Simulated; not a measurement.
# IrW3: from a guess to a relaxed structure

The task: take a trial cell of IrW3 to zero force and stress.

Computed with an electronic-structure code (DFT PBE, scalar-relativistic, plane waves, PAW, unless a step's input says otherwise).

1 further run of the same task is left out (it didn't finish).

## (1) The structure to begin with

The structure is cubic, space group Pm-3m (No. 221). Conventional cell: a = 4.113 Å, b = 4.113 Å, c = 4.113 Å, α = 90.00°, β = 90.00°, γ = 90.00°. Ir (site symmetry m-3m) has 12 W at 2.91 Å as nearest neighbours. W (site symmetry 4/mmm) is surrounded by 4 Ir at 2.91 Å and 8 W at 2.91 Å.

Structure file:

```
CELL_PARAMETERS angstrom
4.11333 0.00000 0.00000
0.00000 4.11333 0.00000
0.00000 0.00000 4.11333
ATOMIC_POSITIONS crystal
Ir 0.00000 0.00000 0.00000
W 0.00000 0.50000 0.50000
W 0.50000 0.00000 0.50000
W 0.50000 0.50000 0.00000
```

A structure generator made this guess: species swapped into a database cell of ZrRh3 (Pm-3m, No. 221), with Ir on the Zr sites and W on the Rh sites. The dimensions are guesses.

## (2) The guess as it stands, on a coarse mesh

The input, input.yaml:

```yaml
crystal:
  lattice:
    - [4.11333219, 0.0, 0.0]
    - [0.0, 4.11333219, 0.0]
    - [0.0, 0.0, 4.11333219]
  atoms:
    - { symbol: Ir, position: [0.0, 0.0, 0.0] }
    - { symbol: W, position: [0.0, 0.5, 0.5] }
    - { symbol: W, position: [0.5, 0.0, 0.5] }
    - { symbol: W, position: [0.5, 0.5, 0.0] }
basis:
  ecutwfc: 420
kpoints:
  mp_grid: { grid: [4, 4, 4] }
hamiltonian:
  xc: pbe
scf:
  occupations: { method: gaussian, width: 0.1 }
  lower_state_search: "off"
output:
  forces: true
  stress: true
  eigenvalues: true
```

Launch:

```sh
dft run input.yaml --threads 1 --pin off --max-ram 2560MiB --backend cpu --events-out ev --progress --plain --runs-dir out
```

Output (excerpt; [...] marks lines left out):

```text
[...]
SCF converged after 6 iterations
Free energy (F): -43089.073936 eV
[...]
E sigma→0 (E₀):  -43089.062659 eV
Entropy (-TS):   -0.022554 eV (-5.638 meV/atom)
Fermi energy:    19.932292 eV
[...]
--- Forces (eV/Å), atoms counted from 1 ---
  atom   1  Ir    -0.00000000    -0.00000000    -0.00000000
  atom   2  W      0.00000000    -0.00000000     0.00000000
  atom   3  W     -0.00000000    -0.00000000    -0.00000000
  atom   4  W     -0.00000000     0.00000000     0.00000000
[...]
--- Stress (GPa, compression-positive) ---
      -25.291759      -0.000000       0.000000
       -0.000000     -25.291759      -0.000000
        0.000000       0.000000     -25.291759
  P = ⅓ Tr σ = -25.2918 GPa (-252.918 kbar)
--- Band table (eV; the first three rows and the last of 10) ---
[...]
```

Wall time 4.6 s (1 thread of Intel Xeon at 2.50GHz (Skylake/Cascade Lake), shared host); peak memory 0.34 GiB.

The probe gives pressure -25.3 GPa, largest force 0.00 eV/Å, gap on this mesh none (metal). A guess like this is first relaxed loosely on the coarse mesh.

## (3) A loose first relaxation

input.yaml: that of step 2 with these lines changed.

```diff
@@ -23 +23,6 @@
   eigenvalues: true
+relax:
+  adjacent_minimum: "off"
+  f_tol: 0.04
+  max_steps: 70
+  cell: { stress_tol: 0.4 }
```

Launch:

```sh
dft run input.yaml --threads 1 --pin off --max-ram 2560MiB --backend cpu --events-out ev --progress --plain --runs-dir out
```

Output:

```text
Warning: RAYON_NUM_THREADS=1 ignored (pool sized by the plan → 1); use --threads N
Engine: dft, x86_64-unknown-linux-gnu
Pseudopotentials: kind: paw
Pseudopotential: Ir, paw, valence charge 17, recommended cutoff 420 eV (normal), Ir.paw
Pseudopotential: W, paw, valence charge 14, recommended cutoff 420 eV (normal), W.paw
Functional definition: PBE
  parameter kappa = 0.804
  parameter beta = 0.06672455060314922
  exchange = pbe_x(kappa = kappa, mu = beta*pi^2/3)
  correlation = pbe_c(beta = beta)
Crystal: 4 atoms, lattice volume = 69.596 Å³
Basis set: ecut = 420 eV, 1357 PW (Γ), exchange–correlation on 60×60×60 points (8 copies of the dense FFT grid, shifted against one another)
Bands: 36, of which v1, the nominal top of the filled ones, is band 30 counted from 1 (29 counted from 0)
Symmetry: 48 space group operations
Space group: Pm-3m (ITA 221), of the structure as read, at distance tolerance 4.1e-5 Å
k-points: 10 of 64
Non-local potential: Ir, projectors of the file, l = 0: 3, l = 1: 2, l = 2: 2, l = 3: 1
Non-local potential: W, projectors of the file, l = 0: 3, l = 1: 2, l = 2: 2, l = 3: 1
PAW form: soft (Blöchl's): semilocal exchange-correlation on the pseudo side does not see the compensation charge
PAW one-centre angular grid: Ir, 590 points (default); XC on 64 Gauss nodes
PAW one-centre angular grid: W, 590 points (default); XC on 64 Gauss nodes
Initial density: superposition of atomic densities (neutral atoms: chi_scale 0, normalization atom), corrected by the library's trained network
Initial wavefunctions: pseudopotential atomic-orbital guess
Functional: x = pbe(κ = 0.804, μ = 0.2195149727645171), c = pbe(β = 0.06672455060314922)
SCF iter   1: F=—  HF=-43089.074745 eV  |F-HF|=—  |Δ(HF+E_count)|=         —  Δρ=4.63e-3  dr2=2.13e-2  ethr=1.77e-3  ⟨swp⟩=4.6  Hψ=1171  notcnv=0
preconditioner: auto → Resta (q_TF=auto, 2.654 Å⁻¹)  ε∞=25.3  [insulator: Δε(μ)=0.213 eV  Ē_g=4.690 eV  σ=0.100 eV  W_gap=0.63  n_scr=26 (ndim 8)  ℏωp=23.1 eV  f_vac=0.000  D(μ)=4.53/eV (n_scr^D=56)  ε∞_Penn≈25.3]
SCF iter   2: F=—  HF=-43089.074419 eV  |F-HF|=—  |Δ(HF+E_count)|=   3.26e-4  Δρ=2.61e-3  dr2=6.39e-3  ethr=3.61e-5  ⟨swp⟩=1.7  Hψ=456  notcnv=0
SCF iter   3: F=—  HF=-43089.073945 eV  |F-HF|=—  |Δ(HF+E_count)|=   4.74e-4  Δρ=2.70e-4  dr2=4.40e-5  ethr=1.08e-5  ⟨swp⟩=2.0  Hψ=461  notcnv=0
SCF iter   4: F=—  HF=-43089.073936 eV  |F-HF|=—  |Δ(HF+E_count)|=   9.42e-6  Δρ=4.63e-5  dr2=1.30e-6  ethr=7.46e-8  ⟨swp⟩=2.3  Hψ=530  notcnv=0
iter 5 did not close the SCF: its close was put off for the readings that it lacked (scf_convergence_deferred on its scf_iter line)
SCF iter   5: F=-43089.073936 eV  HF=-43089.073936 eV  |F-HF|=4.34e-8  |Δ(HF+E_count)|=   1.16e-7  Δρ=1.08e-5  dr2=9.52e-8  ethr=2.21e-9  ⟨swp⟩=2.2  Hψ=469  notcnv=0
SCF iter   6: F=-43089.073936 eV  HF=-43089.073936 eV  |F-HF|=1.89e-10  |Δ(HF+E_count)|=   2.52e-8  Δρ=1.98e-6  dr2=1.90e-9  ethr=1.61e-10  ⟨swp⟩=5.1  Hψ=1297  notcnv=0
SCF 1 converged in 6 iterations: F = -43089.073936 eV  dr2 = 1.90e-9
relax step   1: F+E_penalty+E_count = -43089.07393584 eV  Δ(F+E_penalty+E_count) = +0.000e0 eV  max|allowed force component| = 1.570e-28 eV/Å  Δτ_max = 0.0000 Å  P = -25.292 GPa  Ω = 69.596 Å³  (6 SCF iters, dr2 threshold 1.00e-7 eV, accepted)
Crystal: 4 atoms, lattice volume = 59.905 Å³
Basis set: ecut = 420 eV, 1189 PW (Γ), exchange–correlation on 60×60×60 points (8 copies of the dense FFT grid, shifted against one another)
Initial density: handed on by an earlier stage of this run
Initial wavefunctions: those handed on with the density
iter 1 solved again at ethr=2.68e-4 eV; its pass at ethr=3.10e-3 eV (dr2=1.58e-1 eV) is discarded
SCF iter   1: F=—  HF=-43089.533650 eV  |F-HF|=—  |Δ(HF+E_count)|=         —  Δρ=1.19e-2  dr2=1.59e-1  ethr=2.68e-4  ⟨swp⟩=1.0  Hψ=1952  notcnv=0
preconditioner: auto → Resta (q_TF=auto, 2.721 Å⁻¹)  ε∞=20.9  [insulator: Δε(μ)=0.231 eV  Ē_g=5.590 eV  σ=0.100 eV  W_gap=0.67  n_scr=18 (ndim 8)  ℏωp=24.9 eV  f_vac=0.000  D(μ)=4.46/eV (n_scr^D=56)  ε∞_Penn≈20.9]
SCF iter   2: F=—  HF=-43089.518790 eV  |F-HF|=—  |Δ(HF+E_count)|=   1.49e-2  Δρ=5.58e-3  dr2=3.40e-2  ethr=2.68e-4  ⟨swp⟩=1.4  Hψ=368  notcnv=0
SCF iter   3: F=—  HF=-43089.515037 eV  |F-HF|=—  |Δ(HF+E_count)|=   3.75e-3  Δρ=7.79e-4  dr2=3.99e-4  ethr=5.76e-5  ⟨swp⟩=1.8  Hψ=398  notcnv=0
SCF iter   4: F=—  HF=-43089.514969 eV  |F-HF|=—  |Δ(HF+E_count)|=   6.79e-5  Δρ=1.08e-4  dr2=5.75e-6  ethr=6.76e-7  ⟨swp⟩=2.0  Hψ=476  notcnv=0
iter 5 did not close the SCF: its close was put off for the readings that it lacked (scf_convergence_deferred on its scf_iter line)
SCF iter   5: F=-43089.514968 eV  HF=-43089.514968 eV  |F-HF|=9.68e-8  |Δ(HF+E_count)|=   7.59e-7  Δρ=1.76e-5  dr2=2.15e-7  ethr=9.74e-9  ⟨swp⟩=2.0  Hψ=471  notcnv=0
SCF iter   6: F=-43089.514968 eV  HF=-43089.514968 eV  |F-HF|=2.01e-9  |Δ(HF+E_count)|=   2.93e-8  Δρ=3.89e-6  dr2=7.24e-9  ethr=3.65e-10  ⟨swp⟩=3.3  Hψ=1265  notcnv=0
SCF 2 converged in 6 iterations: F = -43089.514968 eV  dr2 = 7.24e-9
relax step   2: F+E_penalty+E_count = -43089.51496830 eV  Δ(F+E_penalty+E_count) = -4.410e-1 eV  max|allowed force component| = 1.032e-29 eV/Å  Δτ_max = 0.0000 Å  P = +16.700 GPa  Ω = 59.905 Å³  energy of the carried Pulay correction = +3.585e-3 eV  (6 SCF iters, dr2 threshold 4.00e-7 eV, accepted)
Crystal: 4 atoms, lattice volume = 63.416 Å³
Basis set: ecut = 420 eV, 1237 PW (Γ), exchange–correlation on 60×60×60 points (8 copies of the dense FFT grid, shifted against one another)
iter 1 solved again at ethr=5.43e-5 eV; its pass at ethr=3.10e-3 eV (dr2=3.21e-2 eV) is discarded
SCF iter   1: F=—  HF=-43089.659487 eV  |F-HF|=—  |Δ(HF+E_count)|=         —  Δρ=4.99e-3  dr2=3.18e-2  ethr=5.43e-5  ⟨swp⟩=1.0  Hψ=1610  notcnv=0
preconditioner: auto → Resta (q_TF=auto, 2.696 Å⁻¹)  ε∞=22.1  [insulator: Δε(μ)=0.226 eV  Ē_g=5.277 eV  σ=0.100 eV  W_gap=0.56  n_scr=18 (ndim 8)  ℏωp=24.2 eV  f_vac=0.000  D(μ)=4.28/eV (n_scr^D=32)  ε∞_Penn≈22.1]
SCF iter   2: F=—  HF=-43089.656643 eV  |F-HF|=—  |Δ(HF+E_count)|=   2.84e-3  Δρ=2.32e-3  dr2=6.85e-3  ethr=5.39e-5  ⟨swp⟩=1.4  Hψ=364  notcnv=0
SCF iter   3: F=—  HF=-43089.655932 eV  |F-HF|=—  |Δ(HF+E_count)|=   7.11e-4  Δρ=3.23e-4  dr2=6.65e-5  ethr=1.16e-5  ⟨swp⟩=1.8  Hψ=402  notcnv=0
SCF iter   4: F=—  HF=-43089.655904 eV  |F-HF|=—  |Δ(HF+E_count)|=   2.85e-5  Δρ=4.97e-5  dr2=1.60e-6  ethr=1.13e-7  ⟨swp⟩=2.1  Hψ=603  notcnv=0
iter 5 did not close the SCF: its close was put off for the readings that it lacked (scf_convergence_deferred on its scf_iter line)
SCF iter   5: F=-43089.655903 eV  HF=-43089.655903 eV  |F-HF|=3.12e-8  |Δ(HF+E_count)|=   3.04e-7  Δρ=9.86e-6  dr2=6.21e-8  ethr=2.71e-9  ⟨swp⟩=2.9  Hψ=671  notcnv=0
SCF iter   6: F=-43089.655903 eV  HF=-43089.655903 eV  |F-HF|=3.71e-10  |Δ(HF+E_count)|=   1.11e-8  Δρ=2.42e-6  dr2=2.81e-9  ethr=1.05e-10  ⟨swp⟩=2.0  Hψ=1133  notcnv=0
SCF 3 converged in 6 iterations: F = -43089.655903 eV  dr2 = 2.81e-9
relax step   3: F+E_penalty+E_count = -43089.65590320 eV  Δ(F+E_penalty+E_count) = -1.409e-1 eV  max|allowed force component| = 2.426e-29 eV/Å  Δτ_max = 0.0000 Å  P = -2.729 GPa  Ω = 63.416 Å³  energy of the carried Pulay correction = +2.226e-3 eV  (6 SCF iters, dr2 threshold 4.00e-7 eV, accepted)
Crystal: 4 atoms, lattice volume = 62.868 Å³
iter 1 solved again at ethr=1.28e-6 eV; its pass at ethr=3.10e-3 eV (dr2=7.56e-4 eV) is discarded
SCF iter   1: F=—  HF=-43089.661032 eV  |F-HF|=—  |Δ(HF+E_count)|=         —  Δρ=7.40e-4  dr2=6.74e-4  ethr=1.28e-6  ⟨swp⟩=2.0  Hψ=1597  notcnv=0
preconditioner: auto → Resta (q_TF=auto, 2.700 Å⁻¹)  ε∞=22.0  [insulator: Δε(μ)=0.265 eV  Ē_g=5.313 eV  σ=0.100 eV  W_gap=0.60  n_scr=18 (ndim 8)  ℏωp=24.3 eV  f_vac=0.000  D(μ)=4.36/eV (n_scr^D=56)  ε∞_Penn≈22.0]
SCF iter   2: F=—  HF=-43089.660978 eV  |F-HF|=—  |Δ(HF+E_count)|=   5.44e-5  Δρ=3.39e-4  dr2=1.39e-4  ethr=1.14e-6  ⟨swp⟩=1.4  Hψ=367  notcnv=0
SCF iter   3: F=—  HF=-43089.660938 eV  |F-HF|=—  |Δ(HF+E_count)|=   3.99e-5  Δρ=4.94e-5  dr2=2.00e-6  ethr=2.35e-7  ⟨swp⟩=1.8  Hψ=396  notcnv=0
iter 4 did not close the SCF: its close was put off for the readings that it lacked (scf_convergence_deferred on its scf_iter line)
SCF iter   4: F=-43089.660937 eV  HF=-43089.660937 eV  |F-HF|=1.64e-8  |Δ(HF+E_count)|=   3.40e-7  Δρ=8.13e-6  dr2=3.84e-8  ethr=3.38e-9  ⟨swp⟩=2.0  Hψ=449  notcnv=0
iter 5 did not close the SCF: its close was put off for the readings that it lacked (scf_convergence_deferred on its scf_iter line)
SCF iter   5: F=-43089.660937 eV  HF=-43089.660937 eV  |F-HF|=3.93e-10  |Δ(HF+E_count)|=   8.53e-9  Δρ=1.36e-6  dr2=1.11e-9  ethr=6.51e-11  ⟨swp⟩=2.0  Hψ=480  notcnv=0
SCF iter   6: F=-43089.660937 eV  HF=-43089.660937 eV  |F-HF|=0.00e0  |Δ(HF+E_count)|=  1.67e-10  Δρ=2.75e-7  dr2=3.28e-11  ethr=1.87e-12  ⟨swp⟩=1.0  Hψ=916  notcnv=0
SCF 4 converged in 6 iterations: F = -43089.660937 eV  dr2 = 3.28e-11
relax step   4: F+E_penalty+E_count = -43089.66093747 eV  Δ(F+E_penalty+E_count) = -5.034e-3 eV  max|allowed force component| = 4.312e-29 eV/Å  Δτ_max = 0.0000 Å  P = -0.069 GPa  Ω = 62.868 Å³  energy of the carried Pulay correction = +2.433e-3 eV  (6 SCF iters, dr2 threshold 4.00e-7 eV, accepted)
Basis set: ecut = 420 eV, 1237 PW (Γ), exchange–correlation on 54×54×54 points (8 copies of the dense FFT grid, shifted against one another)
Initial wavefunctions: pseudopotential atomic-orbital guess (no wavefunctions were taken with the density)
iter 1 solved again at ethr=3.47e-8 eV; its pass at ethr=3.10e-3 eV (dr2=2.05e-5 eV) is discarded
SCF iter   1: F=—  HF=-43089.658288 eV  |F-HF|=—  |Δ(HF+E_count)|=         —  Δρ=2.79e-4  dr2=7.07e-6  ethr=3.47e-8  ⟨swp⟩=4.2  Hψ=2222  notcnv=0
preconditioner: auto → Resta (q_TF=auto, 2.700 Å⁻¹)  ε∞=22.0  [insulator: Δε(μ)=0.264 eV  Ē_g=5.315 eV  σ=0.100 eV  W_gap=0.60  n_scr=18 (ndim 8)  ℏωp=24.3 eV  f_vac=0.000  D(μ)=4.35/eV (n_scr^D=56)  ε∞_Penn≈22.0]
SCF iter   2: F=—  HF=-43089.658307 eV  |F-HF|=—  |Δ(HF+E_count)|=   1.90e-5  Δρ=1.48e-4  dr2=1.90e-6  ethr=1.20e-8  ⟨swp⟩=1.0  Hψ=360  notcnv=0
SCF iter   3: F=—  HF=-43089.658301 eV  |F-HF|=—  |Δ(HF+E_count)|=   5.27e-6  Δρ=5.98e-6  dr2=5.13e-9  ethr=3.23e-9  ⟨swp⟩=3.0  Hψ=651  notcnv=0
iter 4 did not close the SCF: its close was put off for the readings that it lacked (scf_convergence_deferred on its scf_iter line)
SCF iter   4: F=-43089.658301 eV  HF=-43089.658301 eV  |F-HF|=5.82e-11  |Δ(HF+E_count)|=   2.67e-9  Δρ=1.38e-6  dr2=5.64e-10  ethr=8.70e-12  ⟨swp⟩=1.9  Hψ=621  notcnv=0
iter 5 did not close the SCF: its close was put off for the readings that it lacked (scf_convergence_deferred on its scf_iter line)
SCF iter   5: F=-43089.658301 eV  HF=-43089.658301 eV  |F-HF|=0.00e0  |Δ(HF+E_count)|=    0.00e0  Δρ=1.03e-7  dr2=2.72e-12  ethr=1.00e-12  ⟨swp⟩=2.5  Hψ=501  notcnv=0
SCF iter   6: F=-43089.658301 eV  HF=-43089.658301 eV  |F-HF|=0.00e0  |Δ(HF+E_count)|=  1.46e-11  Δρ=1.87e-8  dr2=1.12e-13  ethr=1.00e-12  ⟨swp⟩=1.1  Hψ=764  notcnv=0
SCF 5 converged in 6 iterations: F = -43089.658301 eV  dr2 = 1.12e-13
relax step   5: F+E_penalty+E_count = -43089.65830132 eV  Δ(F+E_penalty+E_count) = +2.636e-3 eV  max|allowed force component| = 2.833e-29 eV/Å  Δτ_max = 0.0000 Å  P = -0.060 GPa  Ω = 62.868 Å³  stress off target by 6.04e-2 GPa  SCF on the basis re-selected at this cell (its energy is not comparable with the rows above)  (6 SCF iters)
basis re-selected at this cell: Δ(F+E_penalty+E_count) = +2.636e-3 eV, ΔP = +0.008 GPa vs the last step (what re-selecting the basis moved, of the pressure what is left beyond the Pulay correction that the steps carried, after the strain that the cell walked since its last selection, with what the two solves' SCF thresholds leave and, on support functions, any second-order correction that the steps lacked; it is no measure of the basis error at this ecutwfc). The dense FFT grid was sized anew with the basis: this SCF ran on 27×27×27 points, the steps before it on 30×30×30, so part of this shift can come from that change (see relax.cell in the input reference). This SCF's stress stands 6.04e-2 GPa from its target on what of the cell is left free (relax.cell.stress_tol is 4.00e-1 GPa) and its largest allowed force component is 2.83e-29 eV/Å (relax.f_tol is 4.00e-2 eV/Å): within both
SCF converged after 6 iterations
Free energy (F): -43089.658301 eV
Harris-Foulkes:  -43089.658301 eV  (|F-HF|=0.00e0)
Internal energy: -43089.636538 eV  (E = F + TS)
E sigma→0 (E₀):  -43089.647420 eV
Entropy (-TS):   -0.021764 eV (-5.441 meV/atom)
Fermi energy:    22.466108 eV
--- Per-component energies (eV) ---
  E_band       = -362.839997
  E_kinetic    = 1970.528412
  E_local      = -3021.653172  (includes V_loc(G=0)·N_el)
  E_nonlocal   = 74.463977
  E_hartree    = 1118.020766
  E_xc         = -1068.245138
  E_vxc        = -1015.836782  (∫ρ·V_xc dr)
  E_paw        = -34910.552259  (= ΣΔE_a)
  E_vpaw       = -606.383834  (= ΣTr[D̂ρ^β])
  E_aug_tail   = -0.000124  (compensation charges beyond the density's cutoff)
  E_ewald      = -7252.199000
  E_smearing   = -0.021764  (= −TS)
  E_closure    = 0.000000  (closes the sum)
  Σ components = -43089.658301   (vs F -43089.658301, Δ=0.00e0)
--- Forces (eV/Å), atoms counted from 1 ---
  atom   1  Ir     0.00000000     0.00000000     0.00000000
  atom   2  W     -0.00000000     0.00000000     0.00000000
  atom   3  W     -0.00000000     0.00000000    -0.00000000
  atom   4  W      0.00000000     0.00000000    -0.00000000
  max |Σ_I F_I| component: 7.36e-29 eV/Å
--- Stress (GPa, compression-positive) ---
       -0.060386       0.000000      -0.000000
        0.000000      -0.060386       0.000000
       -0.000000       0.000000      -0.060386
  P = ⅓ Tr σ = -0.0604 GPa (-0.604 kbar)
--- Band table (eV; the first three rows and the last of 10) ---
  k-point 0: bands = ["-69.6462", "-51.2799", "-51.1517", "-51.1517", "-26.5249", "-26.5249", "-26.5249", "-15.9117", "-15.9117", "-15.9117", "-15.3948", "-15.3948", "-15.3948", "-15.0356", "-15.0356", "-15.0356", "12.9829", "16.2708", "16.2708", "16.4678", "17.1351", "17.1351", "17.1351", "20.9651", "20.9651", "20.9651", "23.5562", "23.5562", "25.2751", "25.2751", "25.2751", "26.4188", "26.4188", "26.4188", "26.5674", "26.5674"]
  k-point 1: bands = ["-69.6462", "-51.2637", "-51.1681", "-51.1516", "-26.5248", "-26.5240", "-26.5240", "-15.8465", "-15.8465", "-15.8041", "-15.4214", "-15.4214", "-15.4048", "-15.1792", "-15.0852", "-15.0852", "13.8812", "16.6138", "16.9120", "17.1706", "17.5197", "17.7620", "17.7620", "20.2709", "21.3413", "21.3413", "22.1888", "22.7638", "22.7638", "23.4211", "23.7177", "24.9819", "25.7074", "25.7945", "25.7945", "26.3556"]
  k-point 2: bands = ["-69.6461", "-51.2374", "-51.1944", "-51.1515", "-26.5246", "-26.5230", "-26.5230", "-15.7583", "-15.7583", "-15.5741", "-15.4704", "-15.4704", "-15.4450", "-15.4149", "-15.1353", "-15.1353", "15.8090", "16.1010", "17.7674", "18.2394", "18.3542", "19.1495", "19.1495", "19.2657", "20.0847", "20.0847", "20.4242", "22.2142", "22.8101", "22.8101", "23.0721", "23.7752", "23.9593", "23.9593", "24.2931", "26.2064"]
  k-point 9: bands = ["-69.6460", "-51.1939", "-51.1939", "-51.1939", "-26.5308", "-26.5308", "-26.5308", "-16.1880", "-15.8479", "-15.8479", "-15.8479", "-15.0975", "-15.0975", "-15.0975", "-15.0449", "-15.0449", "16.0682", "16.2622", "16.2622", "16.2622", "19.8015", "19.8015", "20.6783", "20.6783", "20.6783", "21.5026", "21.5026", "21.5026", "22.7485", "22.7485", "22.7485", "23.2025", "25.9351", "25.9351", "25.9351", "26.3688"]
--- Relaxed structure (4 steps of the walk, 4 accepted, 1 SCFs on fresh bases) ---
  F+E_penalty+E_count = -43089.65830132 eV   max|allowed force component| = 2.833e-29 eV/Å   (the final SCF, on the basis selected at the relaxed cell)
  cell:  # Å, volume = 62.8677 Å³
    - [3.97626994684074, -1.4429428255213744e-33, -2.246918268451775e-34]
    - [-1.4429428255213744e-33, 3.9762699468407394, -1.2839532962581572e-34]
    - [-3.5308715647099327e-34, -1.2839532962581572e-34, 3.9762699468407394]
  atoms:
    - { symbol: Ir, position: [-1.0144690533344522e-33, 1.4670783232835161e-33, 4.6821648615426905e-35] }
    - { symbol: W, position: [1.9821164580532638e-33, 0.5, 0.5] }
    - { symbol: W, position: [0.5000000000000001, -5.930742157954592e-34, 0.5] }
    - { symbol: W, position: [0.5000000000000001, 0.5, -7.803608102570973e-35] }
```

It took 21 s on 1 thread of Intel Xeon at 2.50GHz (Skylake/Cascade Lake), shared host; peak memory 0.36 GiB.

The steps of the relaxation:

| step | energy from step 1 (eV/cell) | largest force component (eV/Å) | pressure (GPa) | volume (Å³) |
| --- | --- | --- | --- | --- |
| 1 | 0.0000 | 0.0000 | -25.29 | 69.60 |
| 2 | -0.4410 | 0.0000 | 16.70 | 59.91 |
| 3 | -0.5820 | 0.0000 | -2.73 | 63.42 |
| 4 | -0.5870 | 0.0000 | -0.07 | 62.87 |
| 5 | -0.5844 | 0.0000 | -0.06 | 62.87 |

Step 1 is the start. Step 5 repeats the geometry before it on a plane-wave basis chosen anew for that cell, so its energy need not be comparable with the rows above.

|  | before | after | change |
| --- | --- | --- | --- |
| a (Å) | 4.113 | 3.976 | -3.3 % |
| b (Å) | 4.113 | 3.976 | -3.3 % |
| c (Å) | 4.113 | 3.976 | -3.3 % |
| volume (Å³/atom) | 17.40 | 15.72 | -9.7 % |
| shortest distance (Å) | 2.909 | 2.812 | -3.3 % |
| space group (0.01 Å) | Pm-3m | Pm-3m | same |

The run keeps the 48 symmetry operations of the start, so it could not have lowered the symmetry.

(Part 1 of 2 ends here.)
